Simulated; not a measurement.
# MgSi: the cost of one run

Method: DFT PBE, scalar-relativistic, plane waves, PAW.

### 1 The structure to begin with

Symmetry: P2_1/m, No. 11, monoclinic system. The conventional cell has a = 4.445 Å, b = 3.618 Å, c = 5.129 Å, α = 90.00°, β = 110.92°, γ = 90.00°. Around Mg (site symmetry m) lie 6 Si at 2.70 to 2.99 Å. Around Si (site symmetry m) lie 2 Si at 2.39 Å and 6 Mg at 2.70 to 2.99 Å.

Coordinates:

```
Mg Si
1.0
     4.44475    0.00000    0.00000
     0.00000    3.61767    0.00000
    -1.83150    0.00000    4.79113
Mg Si
2 2
Direct
  0.65942 0.75000 0.28348
  0.34058 0.25000 0.71652
  0.12346 0.25000 0.15314
  0.87654 0.75000 0.84686
```

The structure comes from the Materials Project (structure only).

### 2 A change within the space group

Against the listed cell: strain xx, yy, zz, yz, xz, xy = +2.3, -2.0, +5.6, +0.0, +2.8, +0.0 %; atoms moved by 0.06 Å root mean square, at most 0.07 Å.

Input file input.yaml:

```yaml
crystal:
  lattice:
    - [4.54751262, 0.0, 0.126319795]
    - [0.0, 3.5438323757, 0.0]
    - [-1.7376784044, 0.0, 5.0076184952]
  atoms:
    - { symbol: Mg, position: [0.6729129706, 0.75, 0.2943769517] }
    - { symbol: Mg, position: [0.3270870294, 0.25, 0.7056230483] }
    - { symbol: Si, position: [0.1167362629, 0.25, 0.1421429659] }
    - { symbol: Si, position: [0.8832637371, 0.75, 0.8578570341] }
basis:
  ecutwfc: 420
kpoints:
  mp_grid: { grid: [10, 12, 10] }
hamiltonian:
  xc: pbe
scf:
  occupations: { method: gaussian, width: 0.1 }
output:
  forces: true
  stress: true
  eigenvalues: true
```

Launch:

```sh
$ dft run input.yaml --threads 1 --pin off --max-ram 1331MiB --backend cpu --events-out ev --progress --plain --runs-dir out
```

Q: Estimate wall time and peak memory on 1 thread of an Arm CPU, shared host.

About 26 s, with a peak of 0.62 GiB.
